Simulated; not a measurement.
# Zn3CdTe4: a trial structure relaxed, part 3 of 3

Where does this trial cell of Zn3CdTe4 go when cell and atoms are let free?

DFT PBE, scalar-relativistic, plane waves, PAW. The steps go on from the part before.

**4. Final relaxation**

The end of the coarse run is made exact in the group found at a tolerance of 0.06 Å and reduced to its primitive cell.

Input file input.yaml:

```yaml
crystal:
  lattice:
    - [4.4521974246, 0.0, 0.0]
    - [0.0, 4.4521974246, 0.0]
    - [0.0, 0.0, 12.5509673395]
  atoms:
    - { symbol: Zn, position: [0.5, 0.5, 0.2593230235] }
    - { symbol: Zn, position: [0.0, 0.0, 0.5] }
    - { symbol: Zn, position: [0.5, 0.5, 0.7406769765] }
    - { symbol: Cd, position: [0.0, 0.0, 0.0] }
    - { symbol: Te, position: [0.5, 0.0, 0.3797533052] }
    - { symbol: Te, position: [0.0, 0.5, 0.6202466948] }
    - { symbol: Te, position: [0.5, 0.0, 0.8600247768] }
    - { symbol: Te, position: [0.0, 0.5, 0.1399752232] }
basis:
  ecutwfc: 420
kpoints:
  mp_grid: { grid: [6, 6, 4] }
hamiltonian:
  xc: pbe
scf:
  occupations: { method: gaussian, width: 0.02 }
output:
  forces: true
  stress: true
  eigenvalues: true
relax:
  adjacent_minimum: "off"
  f_tol: 0.01
  max_steps: 80
  cell: { stress_tol: 0.05 }
```

On the command line:

```sh
> dft run input.yaml --threads 1 --pin off --max-ram 2560MiB --backend cpu --events-out ev --progress --plain --runs-dir out
```

The program printed:

```text
Warning: RAYON_NUM_THREADS=1 ignored (pool sized by the plan → 1); use --threads N
Engine: dft, x86_64-unknown-linux-gnu
Pseudopotentials: kind: paw
Pseudopotential: Zn, paw, valence charge 12, recommended cutoff 420 eV (normal), Zn.paw
Pseudopotential: Cd, paw, valence charge 20, recommended cutoff 420 eV (normal), Cd.paw
Pseudopotential: Te, paw, valence charge 16, recommended cutoff 420 eV (normal), Te.paw
Functional definition: PBE
  parameter kappa = 0.804
  parameter beta = 0.06672455060314922
  exchange = pbe_x(kappa = kappa, mu = beta*pi^2/3)
  correlation = pbe_c(beta = beta)
Crystal: 8 atoms, lattice volume = 248.786 Å³
Basis set: ecut = 420 eV, 4945 PW (Γ), exchange–correlation on 60×60×180 points (8 copies of the dense FFT grid, shifted against one another)
Bands: 72, of which v1, the nominal top of the filled ones, is band 60 counted from 1 (59 counted from 0)
Symmetry: 8 space group operations
Space group: P-4m2 (ITA 115), of the structure as read, at distance tolerance 6.3e-5 Å
k-points: 30 of 144 (time reversal used)
Non-local potential: Zn, projectors of the file, l = 0: 2, l = 1: 2, l = 2: 3, l = 3: 1
Non-local potential: Cd, projectors of the file, l = 0: 3, l = 1: 2, l = 2: 2, l = 3: 1
Non-local potential: Te, projectors of the file, l = 0: 2, l = 1: 2, l = 2: 2, l = 3: 2
PAW form: soft (Blöchl's): semilocal exchange-correlation on the pseudo side does not see the compensation charge
PAW one-centre angular grid: Zn, 590 points (default); XC on 64 Gauss nodes
PAW one-centre angular grid: Cd, 590 points (default); XC on 64 Gauss nodes
PAW one-centre angular grid: Te, 590 points (default); XC on 64 Gauss nodes
Initial density: superposition of atomic densities (neutral atoms: chi_scale 0, normalization atom), corrected by the library's trained network
Initial wavefunctions: pseudopotential atomic-orbital guess
Functional: x = pbe(κ = 0.804, μ = 0.2195149727645171), c = pbe(β = 0.06672455060314922)
SCF iter   1: F=—  HF=-46135.041322 eV  |F-HF|=—  |Δ(HF+E_count)|=         —  Δρ=1.13e-3  dr2=6.74e-3  ethr=1.77e-3  ⟨swp⟩=7.7  Hψ=8700  notcnv=0  defer=4
preconditioner: auto → Resta (q_TF=auto, 2.416 Å⁻¹)  ε∞=4.8  [insulator: Δε(μ)=0.873 eV  Ē_g=10.189 eV  σ=0.020 eV  W_gap=1.00  n_scr=56 (ndim 8)  ℏωp=20.0 eV  f_vac=0.141  D(μ)=0.00/eV (n_scr^D=0)  ε∞_Penn≈4.8]
SCF iter   2: F=—  HF=-46135.041118 eV  |F-HF|=—  |Δ(HF+E_count)|=   2.04e-4  Δρ=7.30e-4  dr2=2.60e-3  ethr=5.61e-6  ⟨swp⟩=2.3  Hψ=3807  notcnv=0  defer=176
SCF iter   3: F=—  HF=-46135.041266 eV  |F-HF|=—  |Δ(HF+E_count)|=   1.48e-4  Δρ=6.26e-4  dr2=5.22e-4  ethr=2.17e-6  ⟨swp⟩=2.0  Hψ=3215  notcnv=0  defer=176
SCF iter   4: F=—  HF=-46135.041004 eV  |F-HF|=—  |Δ(HF+E_count)|=   2.62e-4  Δρ=1.56e-4  dr2=1.07e-4  ethr=4.35e-7  ⟨swp⟩=2.0  Hψ=2771  notcnv=0  defer=176
SCF iter   5: F=—  HF=-46135.041010 eV  |F-HF|=—  |Δ(HF+E_count)|=   5.06e-6  Δρ=9.63e-5  dr2=3.74e-5  ethr=8.90e-8  ⟨swp⟩=2.0  Hψ=2819  notcnv=0  defer=176
SCF iter   6: F=—  HF=-46135.040934 eV  |F-HF|=—  |Δ(HF+E_count)|=   7.60e-5  Δρ=3.17e-5  dr2=2.95e-6  ethr=3.12e-8  ⟨swp⟩=2.0  Hψ=3048  notcnv=0  defer=176
SCF iter   7: F=—  HF=-46135.040938 eV  |F-HF|=—  |Δ(HF+E_count)|=   4.61e-6  Δρ=1.45e-5  dr2=4.26e-7  ethr=2.46e-9  ⟨swp⟩=2.0  Hψ=3768  notcnv=0  defer=176
SCF iter   8: F=—  HF=-46135.040939 eV  |F-HF|=—  |Δ(HF+E_count)|=   4.95e-7  Δρ=8.88e-6  dr2=1.38e-7  ethr=8.33e-11  ⟨swp⟩=10.7  Hψ=10853  notcnv=0
SCF iter   9: F=-46135.040939 eV  HF=-46135.040939 eV  |F-HF|=1.28e-8  |Δ(HF+E_count)|=   2.75e-8  Δρ=3.08e-6  dr2=2.55e-8  ethr=8.33e-11  ⟨swp⟩=5.3  Hψ=6830  notcnv=0
SCF 1 converged in 9 iterations: F = -46135.040939 eV  dr2 = 2.55e-8
relax step   1: F+E_penalty+E_count = -46135.04093868 eV  Δ(F+E_penalty+E_count) = +0.000e0 eV  max|allowed force component| = 7.771e-3 eV/Å  Δτ_max = 0.0000 Å  P = -0.001 GPa  Ω = 248.786 Å³  (9 SCF iters, dr2 threshold 1.00e-7 eV, accepted)
Crystal: 8 atoms, lattice volume = 248.782 Å³
Basis set: ecut = 420 eV, 4939 PW (Γ), exchange–correlation on 60×60×180 points (8 copies of the dense FFT grid, shifted against one another)
Initial density: handed on by an earlier stage of this run
Initial wavefunctions: those handed on with the density
iter 1 solved again at ethr=1.87e-7 eV; its pass at ethr=3.10e-3 eV (dr2=2.24e-4 eV) is discarded
SCF iter   1: F=—  HF=-46135.042192 eV  |F-HF|=—  |Δ(HF+E_count)|=         —  Δρ=2.40e-4  dr2=1.17e-4  ethr=1.87e-7  ⟨swp⟩=3.1  Hψ=10598  notcnv=0
preconditioner: auto → Resta (q_TF=auto, 2.416 Å⁻¹)  ε∞=4.8  [insulator: Δε(μ)=0.878 eV  Ē_g=10.182 eV  σ=0.020 eV  W_gap=1.00  n_scr=56 (ndim 8)  ℏωp=20.0 eV  f_vac=0.137  D(μ)=0.00/eV (n_scr^D=0)  ε∞_Penn≈4.8]
SCF iter   2: F=—  HF=-46135.042211 eV  |F-HF|=—  |Δ(HF+E_count)|=   1.95e-5  Δρ=1.43e-4  dr2=4.69e-5  ethr=9.75e-8  ⟨swp⟩=1.0  Hψ=2160  notcnv=0
SCF iter   3: F=—  HF=-46135.042077 eV  |F-HF|=—  |Δ(HF+E_count)|=   1.34e-4  Δρ=3.31e-5  dr2=2.43e-6  ethr=3.91e-8  ⟨swp⟩=2.0  Hψ=3240  notcnv=0
SCF iter   4: F=—  HF=-46135.042078 eV  |F-HF|=—  |Δ(HF+E_count)|=   2.22e-7  Δρ=2.30e-5  dr2=8.33e-7  ethr=2.02e-9  ⟨swp⟩=2.0  Hψ=3069  notcnv=0
SCF iter   5: F=—  HF=-46135.042077 eV  |F-HF|=—  |Δ(HF+E_count)|=   1.54e-7  Δρ=6.18e-6  dr2=9.66e-8  ethr=6.94e-10  ⟨swp⟩=2.0  Hψ=2941  notcnv=0
SCF iter   6: F=-46135.042078 eV  HF=-46135.042077 eV  |F-HF|=2.04e-8  |Δ(HF+E_count)|=   1.13e-7  Δρ=2.09e-6  dr2=1.21e-8  ethr=5.20e-11  ⟨swp⟩=4.3  Hψ=7173  notcnv=0
SCF 2 converged in 6 iterations: F = -46135.042078 eV  dr2 = 1.21e-8
relax step   2: F+E_penalty+E_count = -46135.04207752 eV  Δ(F+E_penalty+E_count) = -1.139e-3 eV  max|allowed force component| = 5.608e-3 eV/Å  Δτ_max = 0.0032 Å  P = -0.003 GPa  Ω = 248.782 Å³  energy of the carried Pulay correction = +1.812e-6 eV  (6 SCF iters, dr2 threshold 6.23e-8 eV, accepted)
Initial wavefunctions: pseudopotential atomic-orbital guess (no wavefunctions were taken with the density)
iter 1 solved again at ethr=2.62e-7 eV; its pass at ethr=3.10e-3 eV (dr2=3.14e-4 eV) is discarded
SCF iter   1: F=—  HF=-46135.040741 eV  |F-HF|=—  |Δ(HF+E_count)|=         —  Δρ=1.14e-4  dr2=7.46e-7  ethr=2.62e-7  ⟨swp⟩=3.6  Hψ=14427  notcnv=0
preconditioner: auto → Resta (q_TF=auto, 2.416 Å⁻¹)  ε∞=4.8  [insulator: Δε(μ)=0.877 eV  Ē_g=10.182 eV  σ=0.020 eV  W_gap=1.00  n_scr=56 (ndim 8)  ℏωp=20.0 eV  f_vac=0.137  D(μ)=0.00/eV (n_scr^D=0)  ε∞_Penn≈4.8]
SCF iter   2: F=—  HF=-46135.041704 eV  |F-HF|=—  |Δ(HF+E_count)|=   9.64e-4  Δρ=5.76e-5  dr2=1.85e-7  ethr=6.21e-10  ⟨swp⟩=3.3  Hψ=4623  notcnv=0
SCF iter   3: F=—  HF=-46135.042070 eV  |F-HF|=—  |Δ(HF+E_count)|=   3.66e-4  Δρ=6.37e-6  dr2=2.75e-8  ethr=1.54e-10  ⟨swp⟩=2.0  Hψ=3233  notcnv=0
SCF iter   4: F=—  HF=-46135.042072 eV  |F-HF|=—  |Δ(HF+E_count)|=   2.16e-6  Δρ=1.49e-6  dr2=2.06e-9  ethr=2.29e-11  ⟨swp⟩=2.0  Hψ=2957  notcnv=0
SCF iter   5: F=—  HF=-46135.042072 eV  |F-HF|=—  |Δ(HF+E_count)|=   1.84e-7  Δρ=3.39e-7  dr2=6.07e-10  ethr=1.72e-12  ⟨swp⟩=2.0  Hψ=3050  notcnv=0
SCF iter   6: F=-46135.042072 eV  HF=-46135.042072 eV  |F-HF|=1.02e-10  |Δ(HF+E_count)|=   1.39e-9  Δρ=1.14e-7  dr2=5.18e-11  ethr=1.00e-12  ⟨swp⟩=3.1  Hψ=8492  notcnv=0
SCF 3 converged in 6 iterations: F = -46135.042072 eV  dr2 = 5.18e-11
relax step   3: F+E_penalty+E_count = -46135.04207200 eV  Δ(F+E_penalty+E_count) = +5.516e-6 eV  max|allowed force component| = 5.594e-3 eV/Å  Δτ_max = 0.0000 Å  P = -0.004 GPa  Ω = 248.782 Å³  stress off target by 2.74e-2 GPa  SCF on the basis re-selected at this cell (its energy is not comparable with the rows above)  (6 SCF iters)
basis re-selected at this cell: Δ(F+E_penalty+E_count) = +5.516e-6 eV, ΔP = -0.000 GPa vs the last step (what re-selecting the basis moved, of the pressure what is left beyond the Pulay correction that the steps carried, after the strain that the cell walked since its last selection, with what the two solves' SCF thresholds leave and, on support functions, any second-order correction that the steps lacked; it is no measure of the basis error at this ecutwfc). This SCF's stress stands 2.74e-2 GPa from its target on what of the cell is left free (relax.cell.stress_tol is 5.00e-2 GPa) and its largest allowed force component is 5.59e-3 eV/Å (relax.f_tol is 1.00e-2 eV/Å): within both
SCF converged after 6 iterations
Free energy (F): -46135.042072 eV
Harris-Foulkes:  -46135.042072 eV  (|F-HF|=1.02e-10)
Internal energy: -46135.042072 eV  (E = F + TS)
E sigma→0 (E₀):  -46135.042072 eV
Fermi energy:    7.021194 eV
--- Per-component energies (eV) ---
  E_band       = -1656.610391
  E_kinetic    = 1617.269775
  E_local      = -15705.142185  (includes V_loc(G=0)·N_el)
  E_nonlocal   = 634.686739
  E_hartree    = 7920.834801
  E_xc         = -1082.894340
  E_vxc        = -790.590375  (∫ρ·V_xc dr)
  E_paw        = -28218.352428  (= ΣΔE_a)
  E_vpaw       = -3254.502493  (= ΣTr[D̂ρ^β])
  E_aug_tail   = -0.001813  (compensation charges beyond the density's cutoff)
  E_ewald      = -11301.442620
  E_smearing   = -0.000000  (= −TS)
  E_closure    = -0.000000  (closes the sum)
  Σ components = -46135.042072   (vs F -46135.042072, Δ=0.00e0)
--- Forces (eV/Å), atoms counted from 1 ---
  atom   1  Zn    -0.00000000     0.00000000    -0.00559398
  atom   2  Zn    -0.00000000     0.00000000     0.00000000
  atom   3  Zn    -0.00000000     0.00000000     0.00559398
  atom   4  Cd    -0.00000000     0.00000000     0.00000000
  atom   5  Te     0.00000000    -0.00000000     0.00104847
  atom   6  Te     0.00000000    -0.00000000    -0.00104847
  atom   7  Te     0.00000000    -0.00000000     0.00118905
  atom   8  Te     0.00000000    -0.00000000    -0.00118905
  max |Σ_I F_I| component: 3.38e-16 eV/Å
--- Stress (GPa, compression-positive) ---
       -0.018988       0.000000      -0.000000
        0.000000      -0.018988      -0.000000
       -0.000000      -0.000000       0.027449
  P = ⅓ Tr σ = -0.0035 GPa (-0.035 kbar)
--- Band table (eV; the first three rows and the last of 30) ---
  k-point 0: bands = ["-95.5272", "-56.5954", "-56.5954", "-56.5770", "-29.5467", "-29.5463", "-29.5414", "-29.5414", "-29.5404", "-29.5404", "-29.5385", "-29.5381", "-29.5335", "-29.5332", "-29.4857", "-29.4857", "-29.4815", "-29.4815", "-29.4757", "-29.4757", "-29.4678", "-29.4676", "-29.4644", "-29.4642", "-4.8249", "-4.4532", "-4.2782", "-3.8712", "-1.5805", "-1.5805", "-1.4593", "-1.4590", "-1.4048", "-0.1440", "-0.1440", "-0.1415", "-0.1140", "-0.1039", "-0.1039", "-0.0508", "-0.0508", "-0.0436", "0.0075", "0.0458", "0.0473", "0.0536", "0.0647", "0.1803", "1.9585", "3.6930", "3.7309", "4.5799", "4.5799", "5.3004", "5.3004", "5.5593", "5.5593", "6.5212", "6.5825", "6.5825", "7.4596", "8.8226", "9.0029", "9.3210", "9.5327", "10.0978", "10.1337", "11.0842", "11.0842", "11.0902", "13.0393", "13.0393"]
  k-point 1: bands = ["-95.5272", "-56.5954", "-56.5954", "-56.5770", "-29.5467", "-29.5463", "-29.5414", "-29.5414", "-29.5404", "-29.5404", "-29.5385", "-29.5381", "-29.5335", "-29.5332", "-29.4857", "-29.4857", "-29.4815", "-29.4815", "-29.4757", "-29.4757", "-29.4678", "-29.4675", "-29.4644", "-29.4643", "-4.8047", "-4.5371", "-4.1824", "-3.9029", "-1.5805", "-1.5805", "-1.4604", "-1.4592", "-1.4048", "-0.1448", "-0.1448", "-0.1440", "-0.1090", "-0.1022", "-0.1022", "-0.0517", "-0.0517", "-0.0389", "0.0101", "0.0473", "0.0477", "0.0536", "0.0647", "0.1536", "2.1053", "3.0529", "4.4411", "4.6222", "4.6222", "5.0967", "5.0967", "5.8141", "5.8141", "6.0022", "6.4756", "6.4756", "7.9790", "8.8091", "8.9747", "9.3433", "9.4342", "9.9360", "10.2124", "10.9039", "11.2514", "11.2514", "12.3588", "12.3588"]
  k-point 2: bands = ["-95.5272", "-56.5954", "-56.5954", "-56.5770", "-29.5467", "-29.5463", "-29.5414", "-29.5414", "-29.5404", "-29.5404", "-29.5385", "-29.5381", "-29.5334", "-29.5332", "-29.4857", "-29.4857", "-29.4815", "-29.4814", "-29.4757", "-29.4757", "-29.4678", "-29.4675", "-29.4644", "-29.4643", "-4.7759", "-4.6044", "-4.0910", "-3.9554", "-1.5805", "-1.5805", "-1.4616", "-1.4592", "-1.4048", "-0.1459", "-0.1456", "-0.1456", "-0.1049", "-0.1005", "-0.1005", "-0.0527", "-0.0527", "-0.0335", "0.0142", "0.0473", "0.0522", "0.0536", "0.0647", "0.1231", "2.4773", "2.5185", "4.6891", "4.6891", "4.9456", "4.9456", "5.1870", "5.2472", "6.0900", "6.0900", "6.2707", "6.2707", "8.6893", "8.7006", "8.8130", "9.0911", "9.6040", "9.6626", "10.4888", "10.5584", "11.6469", "11.6469", "11.7735", "11.7735"]
  k-point 29: bands = ["-95.5272", "-56.5955", "-56.5955", "-56.5770", "-29.5449", "-29.5449", "-29.5419", "-29.5416", "-29.5409", "-29.5403", "-29.5387", "-29.5387", "-29.5328", "-29.5328", "-29.4862", "-29.4858", "-29.4806", "-29.4806", "-29.4761", "-29.4757", "-29.4665", "-29.4665", "-29.4647", "-29.4647", "-3.9220", "-3.9220", "-3.8623", "-3.8623", "-1.4961", "-1.4727", "-1.4310", "-1.2581", "-1.2581", "-0.0845", "-0.0686", "-0.0564", "-0.0393", "-0.0330", "-0.0330", "-0.0135", "0.0076", "0.0333", "0.0542", "0.0549", "0.1434", "0.1434", "0.2561", "0.2561", "1.8165", "1.8438", "1.8691", "2.5681", "4.2383", "4.3240", "4.3540", "4.3817", "4.3817", "4.4273", "4.4968", "4.4968", "9.4845", "9.6763", "9.7898", "9.8467", "9.8467", "9.9201", "9.9201", "9.9216", "14.0744", "14.0744", "14.1576", "14.2080"]
--- Relaxed structure (2 steps of the walk, 2 accepted, 1 SCFs on fresh bases) ---
  F+E_penalty+E_count = -46135.04207200 eV   max|allowed force component| = 5.594e-3 eV/Å   (the final SCF, on the basis selected at the relaxed cell)
  cell:  # Å, volume = 248.7820 Å³
    - [4.440887937095969, 6.816732127925349e-35, -1.569882220377533e-18]
    - [6.816732127925349e-35, 4.440887937095969, -1.0225098191888023e-34]
    - [-4.4255765402385295e-18, -2.88250634934719e-34, 12.614769504669944]
  atoms:
    - { symbol: Zn, position: [0.5, 0.5, 0.2595794594406673] }
    - { symbol: Zn, position: [1.0592614694129797e-33, 0.0, 0.5] }
    - { symbol: Zn, position: [0.5, 0.5, 0.7404205405593329] }
    - { symbol: Cd, position: [-1.13552154630041e-34, 0.0, -4.319197648907048e-21] }
    - { symbol: Te, position: [0.5, 0.0, 0.37982089003145914] }
    - { symbol: Te, position: [5.288131654900029e-21, 0.5, 0.6201791099685411] }
    - { symbol: Te, position: [0.5, 0.0, 0.8599050449964591] }
    - { symbol: Te, position: [-9.368337935227086e-21, 0.5, 0.14009495500354102] }
```

Run time: 2.9 min. Hardware: 1 thread of Intel Xeon Platinum 8259CL at 2.50GHz (Skylake/Cascade Lake), shared host; peak memory 0.77 GiB.

Relaxation path:

```
step  E - E(step 1) (eV/cell)  largest force component (eV/Å)  pressure (GPa)  volume (Å³)
   1                   0.0000                          0.0078            0.00       248.79
   2                  -0.0011                          0.0056            0.00       248.78
   3                  -0.0011                          0.0056            0.00       248.78
```

Step 1 is the start. Step 3 repeats the geometry before it on a plane-wave basis chosen anew for that cell, so its energy need not be comparable with the rows above.

|  | before | after | change |
| --- | --- | --- | --- |
| a (Å) | 4.452 | 4.441 | -0.3 % |
| b (Å) | 4.452 | 4.441 | -0.3 % |
| c (Å) | 12.551 | 12.615 | +0.5 % |
| volume (Å³/atom) | 31.10 | 31.10 | 0.0 % |
| shortest distance (Å) | 2.683 | 2.684 | 0.0 % |
| space group (0.01 Å) | P-4m2 | P-4m2 | same |

Forces and stress were held to the start's 8 operations: a distortion of lower symmetry was not tested.

**5. A run with other settings**

Input file input.yaml:

```yaml
crystal:
  lattice:
    - [4.4408879371, 0.0, 0.0]
    - [0.0, 4.4408879371, 0.0]
    - [0.0, 0.0, 12.6147695047]
  atoms:
    - { symbol: Zn, position: [0.5, 0.5, 0.2595794594] }
    - { symbol: Zn, position: [0.0, 0.0, 0.5] }
    - { symbol: Zn, position: [0.5, 0.5, 0.7404205406] }
    - { symbol: Cd, position: [0.0, 0.0, 0.0] }
    - { symbol: Te, position: [0.5, 0.0, 0.37982089] }
    - { symbol: Te, position: [0.0, 0.5, 0.62017911] }
    - { symbol: Te, position: [0.5, 0.0, 0.859905045] }
    - { symbol: Te, position: [0.0, 0.5, 0.140094955] }
basis:
  ecutwfc: 420
kpoints:
  mp_grid: { grid: [1, 1, 1] }
hamiltonian:
  xc: pbe
scf:
  occupations: { method: gaussian, width: 0.02 }
  max_iter: 75
output:
  forces: true
  eigenvalues: true
  stress: true
```

On the command line:

```sh
> dft run input.yaml --threads 1 --pin off --max-ram 2560MiB --backend cpu --events-out ev --progress --plain --runs-dir out
```

The program printed (excerpt; [...] marks lines left out):

```text
Warning: RAYON_NUM_THREADS=1 ignored (pool sized by the plan → 1); use --threads N
[...]
[... 5 set-up lines as earlier in the session ...]
[...]
Crystal: 8 atoms, lattice volume = 248.782 Å³
[...]
  atom   4  Cd    -0.00000000     0.00000000     0.00000000
  atom   5  Te    -0.00000000     0.00000000    -0.03435711
  atom   6  Te    -0.00000000     0.00000000     0.03435711
  atom   7  Te    -0.00000000     0.00000000    -0.63044297
  atom   8  Te     0.00000000     0.00000000     0.63044297
[...]
--- Stress (GPa, compression-positive) ---
       14.711508       0.000000       0.000000
        0.000000      14.711508       0.000000
        0.000000       0.000000       5.099083
  P = ⅓ Tr σ = 11.5074 GPa (115.074 kbar)
--- Band table (eV) ---
[...]
```

Run time: 3.7 s. Hardware: 1 thread of Intel Xeon Platinum 8259CL at 2.50GHz (Skylake/Cascade Lake), shared host; peak memory 0.44 GiB.

**6. A look at that input**

The program finished normally. Convergence says nothing about whether the input makes sense.

Look at the input: kpoints.mp_grid.grid is [1, 1, 1]. One k-point can't sample the Brillouin zone of so small a cell.

The way back: set kpoints.mp_grid.grid to [6, 6, 4].

| run | ending | energy change | pressure (GPa) | gap (eV) | force (eV/Å) | cycles | time |
| --- | --- | --- | --- | --- | --- | --- | --- |
| step 4 | converged | 0 | 0.0 | 0.88 | 0.01 | - | 2.9 min |
| altered | converged | +1.88 eV/atom | 11.5 | 0.65 | 0.63 | 11 | 3.7 s |

Changing the k-point mesh moves the energy by +1.88 eV/atom, and the pressure goes from 0.0 to 11.5 GPa, the gap on the mesh goes from 0.88 to 0.65 eV and the largest force goes from 0.01 to 0.63 eV/Å. Sampling errors of the energy have no fixed sign. A gap read on a mesh depends on which points the mesh holds, and a coarse mesh shifts the density too.

**7. What came out**

The summary covers parts 1 to 3. Changes of volume or cell count from the first structure of part 1.

```
                              quantity                                                                       value
symmetry at the end (tolerance 0.02 Å)                                                 space group P-4m2 (No. 115)
                     conventional cell  a = 4.441 Å, b = 4.441 Å, c = 12.615 Å, α = 90.00°, β = 90.00°, γ = 90.00°
                                volume                                                               31.10 Å³/atom
              energy over the elements                                                               -0.46 eV/atom
                       gap on the mesh                                                                     0.88 eV
```

The space group P-4m2 (No. 115) is kept, and the volume per atom grows by 20.6 % from the first guess. A negative formation energy is needed for stability but isn't enough; other structures and compounds were not set against it here. No finished test with a distortion of lower symmetry is shown, so the end may be a saddle point. These runs have no spin-orbit coupling; with Te it would split and shift bands.
